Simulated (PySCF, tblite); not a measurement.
# C5H8BrFO: geometry, infrared bands and NMR shifts

Wanted: the infrared bands and NMR shifts of C5H8BrFO (`C=C(COC)[C@H](F)Br`), by calculation.

Programs: tblite 0.8.0 and PySCF 2.14.0, with density-fitted response routines of our own. Each step states its level of theory. These are calculated values for one molecule in the gas phase, unless marked as measured. Atoms are numbered from 0 throughout.

## (1) The molecule as given

16 atoms, charge 0, multiplicity 1; geometry from: force field or distance geometry start.

Bonds of the start (Å): C0–C1 1.33, C1–C2 1.52, C2–O3 1.41, O3–C4 1.43, C1–C5 1.51, C5–F6 1.36, C5–Br7 1.95, C0–H8 1.09, C0–H9 1.08, C2–H10 1.10, C2–H11 1.10, C4–H12 1.09, C4–H13 1.10, C4–H14 1.09, C5–H15 1.10.

## (2) Optimising the geometry with GFN2-xTB

Job settings and geometry (Å):

```
{"job": {"kind": "relax", "xc": "GFN2-xTB", "basis": "xTB"}, "charge": 0, "multiplicity": 1}
C     -1.153900     0.768800    -1.757300
C     -0.785100     0.014200    -0.723200
C      0.031200     0.576600     0.426500
O      1.233800    -0.153100     0.522700
C      2.058100     0.333900     1.585300
C     -1.088000    -1.463100    -0.640500
F     -1.525500    -1.942900    -1.837000
Br    -2.474700    -1.752700     0.695900
H     -1.720600     0.345100    -2.583500
H     -0.925900     1.827300    -1.811200
H      0.257100     1.634400     0.244800
H     -0.543500     0.509500     1.363100
H      2.962700    -0.269900     1.627000
H      2.345500     1.374100     1.381000
H      1.541600     0.266000     2.542500
H     -0.220500    -2.059200    -0.329500
```

The run is started by

```bash
OMP_NUM_THREADS=1 python probes_run.py task.json out
```

One launch serves the whole session: the jobs run in the order shown.

Standard output:

```text
step      E/eV     max force
  0    -751.68209    0.793
  1    -751.70919    0.490
  2    -751.72126    0.272
  3    -751.72627    0.254
  4    -751.72893    0.121
  5    -751.73064    0.108
  6    -751.73217    0.106
  7    -751.73315    0.096
  8    -751.73382    0.066
  9    -751.73433    0.063
 10    -751.73481    0.061
 11    -751.73529    0.060
 12    -751.73580    0.064
 13    -751.73635    0.068
 14    -751.73684    0.069
 15    -751.73719    0.039
 16    -751.73739    0.031
 17    -751.73753    0.027
 18    -751.73763    0.030
 19    -751.73772    0.025
 20    -751.73781    0.025
 21    -751.73791    0.032
 22    -751.73804    0.033
 23    -751.73821    0.032
 24    -751.73839    0.031
 25    -751.73858    0.030
 26    -751.73876    0.037
 27    -751.73890    0.034
 28    -751.73900    0.027
 29    -751.73908    0.025
 30    -751.73914    0.023
 31    -751.73921    0.026
 32    -751.73928    0.025
 33    -751.73936    0.025
 34    -751.73943    0.021
 35    -751.73950    0.019
 36    -751.73957    0.020
 37    -751.73964    0.028
 38    -751.73973    0.035
 39    -751.73979    0.028
 40    -751.73985    0.017
 41    -751.73990    0.023
 42    -751.73997    0.025
 43    -751.74005    0.025
 44    -751.74012    0.023
 45    -751.74019    0.021
 46    -751.74027    0.029
 47    -751.74040    0.044
 48    -751.74056    0.045
 49    -751.74072    0.029
 50    -751.74085    0.030
 51    -751.74099    0.030
 52    -751.74117    0.049
 53    -751.74138    0.049
 54    -751.74156    0.032
 55    -751.74168    0.027
 56    -751.74180    0.026
 57    -751.74192    0.032
 58    -751.74202    0.023
 59    -751.74208    0.020
 60    -751.74212    0.017
 61    -751.74217    0.021
 62    -751.74221    0.018
 63    -751.74224    0.012
 64    -751.74226    0.013
 65    -751.74229    0.015
 66    -751.74232    0.020
 67    -751.74235    0.014
 68    -751.74238    0.012
 69    -751.74239    0.011
 70    -751.74242    0.016
 71    -751.74245    0.019
 72    -751.74247    0.013
 73    -751.74249    0.010
 74    -751.74251    0.012
 75    -751.74253    0.019
 76    -751.74258    0.023
 77    -751.74262    0.017
 78    -751.74266    0.016
 79    -751.74270    0.016
 80    -751.74276    0.029
 81    -751.74284    0.038
 82    -751.74294    0.031
 83    -751.74299    0.015
 84    -751.74302    0.016
 85    -751.74305    0.017
 86    -751.74308    0.021
 87    -751.74311    0.016
 88    -751.74312    0.006
```

Hardware: 1 thread of Arm Neoverse N1, shared host.

The steps of the relaxation: (not every step is listed)

```
step  energy from step 0 (eV)  largest force (eV/Å)
   0                   0.0000                0.7935
   1                  -0.0271                0.4897
   2                  -0.0392                0.2723
   3                  -0.0442                0.2542
   4                  -0.0468                0.1209
   5                  -0.0485                0.1080
   6                  -0.0501                0.1058
   7                  -0.0511                0.0965
   8                  -0.0517                0.0660
  15                  -0.0551                0.0391
  22                  -0.0559                0.0331
  29                  -0.0570                0.0251
  36                  -0.0575                0.0200
  43                  -0.0580                0.0253
  50                  -0.0588                0.0297
  57                  -0.0598                0.0316
  64                  -0.0602                0.0132
  71                  -0.0604                0.0190
  78                  -0.0606                0.0155
  83                  -0.0609                0.0151
  84                  -0.0609                0.0157
  85                  -0.0610                0.0166
  86                  -0.0610                0.0213
  87                  -0.0610                0.0157
  88                  -0.0610                0.0058
```

Close pairs (by a distance rule), those that changed most:

```
  bond  before (Å)  after (Å)  change (Å)
C5–Br7       1.948      1.980      +0.032
 O3–C4       1.430      1.405      -0.025
 C1–C5       1.510      1.493      -0.017
 C1–C2       1.518      1.503      -0.015
 C5–F6       1.361      1.349      -0.012
 C0–H8       1.088      1.077      -0.011
 C0–C1       1.332      1.324      -0.009
 C0–H9       1.084      1.076      -0.009
```

The final coordinates are the input of the step that follows.

## (3) Harmonic vibrations with GFN2-xTB

Job settings and geometry (Å):

```
{"job": {"kind": "ir", "xc": "GFN2-xTB", "basis": "xTB"}, "charge": 0, "multiplicity": 1}
C     -1.251586     0.775240    -1.767964
C     -0.751112     0.058532    -0.774225
C      0.068376     0.631810     0.348044
O      1.198049    -0.185007     0.563923
C      1.992576     0.255894     1.635754
C     -0.979622    -1.412374    -0.660510
F     -1.514074    -1.954164    -1.774656
Br    -2.238917    -1.779885     0.822289
H     -1.859407     0.328633    -2.536072
H     -1.066049     1.831851    -1.845493
H      0.374283     1.658741     0.100935
H     -0.544721     0.672045     1.265729
H      2.837270    -0.426800     1.695014
H      2.356638     1.275982     1.465197
H      1.432653     0.231390     2.578443
H     -0.061956    -1.952946    -0.409724
```

Standard output:

```text
mode    cm-1     km/mol
  1      23.3      0.97
  2      78.7      1.11
  3      80.7      8.22
  4     151.5      0.80
  5     152.8      1.25
  6     232.6      3.77
  7     265.5     11.97
  8     283.2      9.71
  9     360.8      0.43
 10     409.6      5.07
 11     454.2      1.56
 12     565.1      4.31
 13     641.2      3.34
 14     737.6      5.11
 15     872.9      9.85
 16     914.5     23.41
 17     962.4     13.41
 18     991.9      9.75
 19    1004.6     29.66
 20    1075.7    141.14
 21    1114.4     86.20
 22    1136.3      5.76
 23    1150.5     26.06
 24    1167.6     20.40
 25    1199.8     14.32
 26    1223.7      5.82
 27    1295.7     16.34
 28    1330.7      5.68
 29    1406.4      2.89
 30    1407.6      1.82
 31    1466.4      6.49
 32    1473.0      9.83
 33    1486.8      2.76
 34    1714.9      3.94
 35    2821.1     57.31
 36    2884.4     38.26
 37    2906.2     47.10
 38    2926.6     48.12
 39    2948.3      2.85
 40    3035.0     13.50
 41    3116.4      1.07
 42    3147.0     14.81
```

Hardware: 1 thread of Arm Neoverse N1, shared host.

Which atoms move in the most intense modes:

```
cm⁻¹  km/mol                                atoms
1005    29.7  C2 32 %, C4 17 %, O3 16 %, H12 14 %
1076   141.1           C5 47 %, F6 28 %, H15 13 %
1114    86.2            O3 50 %, C4 27 %, C2 14 %
1150    26.1                             H15 61 %
2821    57.3                             H11 87 %
2884    38.3                             H10 87 %
2906    47.1                   H14 50 %, H13 41 %
2927    48.1                   H13 53 %, H14 43 %
```

## (4) Shielding tensors: PBE0/pcSseg-1

Settings changed since step 3:

```diff
@@ -1,2 +1,2 @@
-{"job": {"kind": "ir", "xc": "GFN2-xTB", "basis": "xTB"}, "charge": 0, "multiplicity": 1}
+{"job": {"kind": "nmr", "xc": "PBE0", "basis": "pcSseg-1"}, "charge": 0, "multiplicity": 1}
 C     -1.251586     0.775240    -1.767964
```

Level: GIAO PBE0/pcSseg-1 NMR shielding, non-relativistic, gas phase.

Standard output:

```text
coarse grid: 63488 points
cycle   1  E = -2943.3986423033  dE = -2.107e-01  |g| = 9.740e-01  |ddm| = 3.589e+00
cycle   2  E = -2943.2942320527  dE =  1.044e-01  |g| = 1.110e+00  |ddm| = 1.339e+00
cycle   3  E = -2943.4920014431  dE = -1.978e-01  |g| = 2.465e-01  |ddm| = 9.960e-01
cycle   4  E = -2943.5016712440  dE = -9.670e-03  |g| = 6.711e-02  |ddm| = 2.050e-01
cycle   5  E = -2943.5024762954  dE = -8.051e-04  |g| = 2.466e-02  |ddm| = 7.353e-02
cycle   6  E = -2943.5026104643  dE = -1.342e-04  |g| = 5.511e-03  |ddm| = 2.255e-02
cycle   7  E = -2943.5026170708  dE = -6.606e-06  |g| = 1.149e-03  |ddm| = 5.798e-03
final grid: 134904 points
cycle   8  E = -2943.5025998157  dE =  9.378e-08  |g| = 1.488e-03  |ddm| = 3.340e-03
cycle   9  E = -2943.5025994045  dE =  4.112e-07  |g| = 2.121e-03  |ddm| = 2.796e-03
cycle  10  E = -2943.5026002535  dE = -8.490e-07  |g| = 1.903e-04  |ddm| = 1.631e-03
cycle  11  E = -2943.5026002613  dE = -7.869e-09  |g| = 3.286e-05  |ddm| = 1.935e-04
cycle  12  E = -2943.5026002615  dE = -1.864e-10  |g| = 1.067e-05  |ddm| = 3.306e-05
converged SCF energy = -2943.5026002615

GIAO shielding tensors (ppm)
atom      isotropic    diamagn.    paramagn.     s11        s22        s33       span
  0 C       66.825     249.572    -182.746    -37.426     67.662    170.241    207.667
  1 C       32.593     262.375    -229.783    -85.170     42.141    140.807    225.976
  2 C      109.186     245.805    -136.620     81.436     94.441    151.680     70.244
  3 O      316.368     398.318     -81.950    287.751    318.093    343.260     55.509
  4 C      125.606     242.446    -116.840     94.501     98.354    183.965     89.465
  5 C       77.140     241.069    -163.929     31.951     80.440    119.030     87.079
  6 F      342.463     468.998    -126.535    263.979    318.441    444.970    180.991
  7 Br    1930.437    3122.442   -1192.005   1258.849   1583.596   2948.866   1690.018
  8 H       25.820      29.503      -3.683     22.598     23.959     30.904      8.306
  9 H       26.112      30.653      -4.540     23.142     24.923     30.272      7.131
 10 H       27.811      32.050      -4.239     24.078     27.310     32.045      7.967
 11 H       27.255      30.393      -3.139     23.865     28.343     29.556      5.691
 12 H       27.779      27.843      -0.064     23.712     25.142     34.482     10.769
 13 H       28.392      28.192       0.200     24.481     25.740     34.954     10.473
 14 H       28.292      28.245       0.046     24.090     26.641     34.144     10.055
 15 H       24.337      28.251      -3.913     20.054     24.304     28.653      8.599
```

Run time: 67 s. Hardware: 1 thread of Arm Neoverse N1, shared host; peak memory 0.84 GiB.

Shifts follow as δ = σ(reference) − σ, with reference shieldings (ppm) from runs at the same level and on the same kind of geometry: 1H TMS 31.72, 13C TMS 186.9, 19F CFCl3 170.9, 17O H2O 336.1, 79Br HBr 2622. The references are single molecules in the gas phase, so shifts against H2O, NH3, PH3, H3PO4 or CFCl3 are not on the usual liquid scales and can be off by tens of ppm. Atoms listed in one row are averaged.

```
        atoms                                       environment  σ (ppm)  δ (ppm)  δ scaled to CDCl3
           C1                   fully substituted alkene carbon     32.6    154.3              148.7
           C0                              terminal =CH2 carbon     66.8    120.1              115.3
           C5                 allylic sp3 CH bonded to Br and F     77.1    109.8               90.4
           C2                       allylic sp3 CH2 bonded to O    109.2     77.7               74.0
           C4                         methyl carbon bonded to O    125.6     61.3               57.9
          H15  hydrogen on an allylic sp3 CH bonded to Br and F    24.34     7.38               7.06
           H8                hydrogen on a terminal =CH2 carbon    25.82     5.90               5.66
           H9                hydrogen on a terminal =CH2 carbon    26.11     5.60               5.39
          H11        hydrogen on an allylic sp3 CH2 bonded to O    27.25     4.46               4.31
          H10        hydrogen on an allylic sp3 CH2 bonded to O    27.81     3.91               3.79
H12, H13, H14           hydrogen on a methyl carbon bonded to O    28.15     3.56               3.46
           O3                                      ether oxygen    316.4     19.7                  –
           F6                         fluorine on an sp3 carbon    342.5   -171.5                  –
          Br7                               bromine bonded to C     1930      692                  –
```

The scaled column applies a straight-line fit of computed shieldings to shifts measured in CDCl3, with any fitted terms for Cl, Br or S neighbours, and one for carbons that bear F (root-mean-square error 0.16 ppm for H, 1.9 ppm for C).

The run also stored atomic charges by several schemes (e):

```
atoms  Mulliken    IAO  Hirshfeld  ESP fit
   C0     -0.01  -0.30      -0.09    -0.44
   C1     -0.44  -0.01      -0.02     0.22
   C2      0.20  -0.06       0.00    -0.15
   O3     -0.53  -0.40      -0.14    -0.23
   C4     -0.02  -0.20      -0.04    -0.27
   C5      0.30   0.15       0.08    -0.21
   F6     -0.28  -0.28      -0.08    -0.09
  Br7     -0.16  -0.09      -0.07    -0.08
```

Mayer bond orders: C0–C1 1.98, C1–C2 1.02, C2–O3 0.92, O3–C4 0.92, C1–C5 0.97, C5–F6 0.94, C5–Br7 0.98.

## (5) Outcome

| quantity | value |
| --- | --- |
| strongest single infrared mode (GFN2-xTB) | 1076 cm⁻¹, 141 km/mol |
| zero-point energy (GFN2-xTB) | 75.2 kcal/mol |
| 13C shifts against TMS (PBE0/pcSseg-1) | 154.3, 120.1, 109.8, 77.7, 61.3 ppm |
| 1H shifts against TMS (PBE0/pcSseg-1, means over atoms taken as alike) | 7.38, 5.90, 5.60, 4.46, 3.91, 3.56 ppm |
| 17O shifts against H2O (PBE0/pcSseg-1) | 19.7 ppm |
| 19F shifts against CFCl3 (PBE0/pcSseg-1) | -171.5 ppm |
| 79Br shifts against HBr (PBE0/pcSseg-1) | 692 ppm |

In words: Relaxing lowered the energy by 0.061 eV in 88 steps; the close pair that moved most is C5–Br7, from 1.948 to 1.980 Å. All 42 modes are real, so the xTB geometry is a minimum. The strongest single mode, at 1076 cm⁻¹, moves mainly C5 and F6. GFN2-xTB is a fitted tight-binding method: band positions and strengths are rough. Its intensities can rank the bands wrongly. C5 stands next to heavy halogen, whose spin-orbit shielding this run leaves out, so the computed shift lies too far downfield, most of all for carbon beside Br or I. The most deshielded carbon is C1 (fully substituted alkene carbon), at 154.3 ppm: as expected for a trigonal carbon in a double bond. H15 (hydrogen on an allylic sp3 CH bonded to Br and F) lies farthest downfield among hydrogen, at 7.38 ppm; its carbon carries Br and F, which withdraws density. At PBE0/pcSseg-1: Shielding is most anisotropic at Br7 (span 1690 ppm, paramagnetic term -1192 ppm). Spin-orbit coupling is left out, which matters for shieldings and couplings at and beside the heavy atoms.
